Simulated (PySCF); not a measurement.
# C2H4AlF (SMILES C=[CH][AlH][F]): HF/cc-pV(D+d)Z

What is the vertical ionisation energy of C2H4AlF at HF/cc-pV(D+d)Z? 

Program for the calculation: PySCF 2.14.0.

## (1) The structure to begin with

The species is C2H4AlF (8 atoms), meant as a singlet with charge 0. As SMILES, `C=[CH][AlH][F]`. The shape is that of a PBE0-D4/def2-TZVP optimisation. This is one conformer, not always the lowest.

Bond lengths: C1–C2 1.336 Å, C2–Al3 1.926 Å, Al3–F4 1.652 Å, C1–H5 1.089 Å, C1–H6 1.089 Å, C2–H7 1.089 Å, Al3–H8 1.578 Å. Angles: C1–C2–Al3 117.9°, C2–Al3–F4 120.4°, C1–C2–H7 117.5°, Al3–C2–H7 124.6°, C2–C1–H5 121.9°, C2–C1–H6 123.0°, C2–Al3–H8 121.7°, F4–Al3–H8 117.9°, H5–C1–H6 115.1°.

## (2) A single-point energy at HF/cc-pV(D+d)Z

File mol.xyz:

```xyz
8
C2H4AlF
C      0.611900     1.238300    -0.082900
C     -0.207300     0.389100     0.543300
Al    -0.435800    -1.365900    -0.215900
F     -1.430800    -2.467800     0.507700
H      1.139800     0.961500    -0.994300
H      0.802500     2.249300     0.272800
H     -0.698800     0.740100     1.449200
H      0.310600    -1.801800    -1.535700
```

File calc.py:

```python
# C=[CH][AlH][F]
from pyscf import gto, scf

mol = gto.M(
    atom='mol.xyz',
    verbose=4,
    max_memory=1860,
    basis='cc-pv(d+d)z',
)

mf = scf.RHF(mol)
mf.conv_tol = 1e-10
mf.kernel()
if not mf.converged:
    mf = mf.newton().run(mf.mo_coeff, mf.mo_occ)

e_final = mf.e_tot
print('E(%s) = %.9f' % ('HF', e_final))
```

Launch:

```console
$ OMP_NUM_THREADS=1 python calc.py
```

The log of the run:

```text
PySCF version 2.14.0

[INPUT] num. atoms = 8
[INPUT] num. electrons = 38
[INPUT] charge = 0
[INPUT] spin (= nelec alpha-beta = 2S) = 0
[INPUT] symmetry False subgroup None
[INPUT] Mole.unit = angstrom
[INPUT] Symbol           X                Y                Z      unit          X                Y                Z       unit  Magmom
[INPUT]  1 C      0.611900000000   1.238300000000  -0.082900000000 AA    1.156323415621   2.340047860049  -0.156658295726 Bohr   0.0
[INPUT]  2 C     -0.207300000000   0.389100000000   0.543300000000 AA   -0.391740225622   0.735292435068   1.026688203476 Bohr   0.0
[INPUT]  3 Al    -0.435800000000  -1.365900000000  -0.215900000000 AA   -0.823542645085  -2.581176913543  -0.407991870294 Bohr   0.0
[INPUT]  4 F     -1.430800000000  -2.467800000000   0.507700000000 AA   -2.703820139028  -4.663466130202   0.959413953442 Bohr   0.0
[INPUT]  5 H      1.139800000000   0.961500000000  -0.994300000000 AA    2.153909836779   1.816971668769  -1.878954685655 Bohr   0.0
[INPUT]  6 H      0.802500000000   2.249300000000   0.272800000000 AA    1.516505214963   4.250560971984   0.515517286781 Bohr   0.0
[INPUT]  7 H     -0.698800000000   0.740100000000   1.449200000000 AA   -1.320540615846   1.398586304791   2.738591099720 Bohr   0.0
[INPUT]  8 H      0.310600000000  -1.801800000000  -1.535700000000 AA    0.586948934290  -3.404908531241  -2.902052409495 Bohr   0.0

nuclear repulsion = 136.223402755144
number of shells = 20
number of NR pGTOs = 152
number of NR cGTOs = 85
basis = cc-pv(d+d)z
ecp = {}

******** <class 'pyscf.scf.hf.RHF'> ********
method = RHF
initial guess = minao
damping factor = 0
level_shift factor = 0
DIIS = <class 'pyscf.scf.diis.CDIIS'>
diis_start_cycle = 1
diis_space = 8
diis_damp = 0
SCF conv_tol = 1e-10
SCF conv_tol_grad = None
SCF max_cycles = 50
direct_scf = True
direct_scf_tol = 1e-13
Set gradient conv threshold to 1e-05
Initial guess from minao.
init E= -419.585535588486
  HOMO = -0.291777420135154  LUMO = -0.00318094126250301  gap/eV = 7.85311
cycle= 1 E= -419.404933177245  delta_E= 0.181  |g|= 0.56  |ddm|= 4.49
  HOMO = -0.419199312031977  LUMO = 0.0492740007202261  gap/eV = 12.74781
cycle= 2 E= -419.464874946306  delta_E= -0.0599  |g|= 0.347  |ddm|= 1.38
  HOMO = -0.398446604369086  LUMO = 0.0578821099261111  gap/eV = 12.41734
cycle= 3 E= -419.484392325945  delta_E= -0.0195  |g|= 0.0466  |ddm|= 0.427
  HOMO = -0.390316946547072  LUMO = 0.0629599348853596  gap/eV = 12.33429
cycle= 4 E= -419.485435008693  delta_E= -0.00104  |g|= 0.00643  |ddm|= 0.17
  HOMO = -0.391346136782627  LUMO = 0.0622825990595013  gap/eV = 12.34387
cycle= 5 E= -419.485456400287  delta_E= -2.14e-05  |g|= 0.00234  |ddm|= 0.0198
  HOMO = -0.390869488073205  LUMO = 0.0622688411553529  gap/eV = 12.33052
cycle= 6 E= -419.485458882737  delta_E= -2.48e-06  |g|= 0.000809  |ddm|= 0.00573
  HOMO = -0.390785124529438  LUMO = 0.0622739523105293  gap/eV = 12.32837
cycle= 7 E= -419.485459279293  delta_E= -3.97e-07  |g|= 0.000206  |ddm|= 0.00222
  HOMO = -0.39080425854725  LUMO = 0.0622585640082027  gap/eV = 12.32847
cycle= 8 E= -419.485459309751  delta_E= -3.05e-08  |g|= 6.66e-05  |ddm|= 0.000752
  HOMO = -0.390774480071729  LUMO = 0.0622627949722467  gap/eV = 12.32777
cycle= 9 E= -419.485459312746  delta_E= -3e-09  |g|= 1.38e-05  |ddm|= 0.000257
  HOMO = -0.390775932529457  LUMO = 0.0622620108903789  gap/eV = 12.32779
cycle= 10 E= -419.485459312884  delta_E= -1.38e-10  |g|= 2.97e-06  |ddm|= 7.56e-05
  HOMO = -0.390775860743455  LUMO = 0.0622615420241885  gap/eV = 12.32778
cycle= 11 E= -419.485459312892  delta_E= -7.5e-12  |g|= 7.63e-07  |ddm|= 1.36e-05
  HOMO = -0.390775852598062  LUMO = 0.062261577803552  gap/eV = 12.32778
Extra cycle  E= -419.48545931289  delta_E= 1.02e-12  |g|= 3.83e-07  |ddm|= 2.02e-06
converged SCF energy = -419.48545931289
E(HF) = -419.485459313
```

Wall time 1.5 s (1 thread of Arm Neoverse V2, shared host); peak memory 0.16 GiB.

## (3) The doublet cation

File job.py:

```python
from pyscf import gto, scf

molecule = gto.M(
    atom='''
C    0.611900   1.238300  -0.082900
C   -0.207300   0.389100   0.543300
Al  -0.435800  -1.365900  -0.215900
F   -1.430800  -2.467800   0.507700
H    1.139800   0.961500  -0.994300
H    0.802500   2.249300   0.272800
H   -0.698800   0.740100   1.449200
H    0.310600  -1.801800  -1.535700
''',
    spin=1,
    charge=1,
    verbose=3,
    max_memory=1860,
    basis='cc-pv(d+d)z',
)

mf = scf.UHF(molecule)
mf.conv_tol = 1e-10
mf.kernel()
if not mf.converged:
    mf = mf.newton().run(mf.mo_coeff, mf.mo_occ)

e_final = mf.e_tot
print(f'total energy: {e_final:.8f} hartree')
```

Launch:

```console
$ OMP_NUM_THREADS=1 python job.py
```

The log of the run:

```text
converged SCF energy = -419.110521146948  <S^2> = 0.92001128  2S+1 = 2.1633412
total energy: -419.11052115 hartree
```

It took 3 s on 1 thread of Arm Neoverse V2, shared host; peak memory 0.16 GiB.

## (4) Results

Level: HF/cc-pV(D+d)Z.

```
                                          quantity          value
                     singlet C2H4AlF: total energy  -419.48546 Eh
                    singlet C2H4AlF: dipole moment         2.36 D
                      singlet C2H4AlF: HOMO energy      -10.63 eV
                      singlet C2H4AlF: LUMO energy        1.69 eV
                    singlet C2H4AlF: HOMO–LUMO gap       12.33 eV
                      doublet cation: total energy  -419.11052 Eh
doublet cation: HOMO energy (highest over α and β)      -17.88 eV
 doublet cation: LUMO energy (lowest over α and β)       -8.80 eV
                              doublet cation: ⟨S²⟩          0.920
vertical ionisation energy (to the doublet cation)      10.203 eV
```

In words: The vertical ionisation energy comes to 10.20 eV (235 kcal/mol). The negative HOMO energy of the first species, 10.63 eV, lies 0.43 eV above that difference. ⟨S²⟩ (doublet cation) is 0.92 where a pure doublet has 0.75: the reference is spin-contaminated.
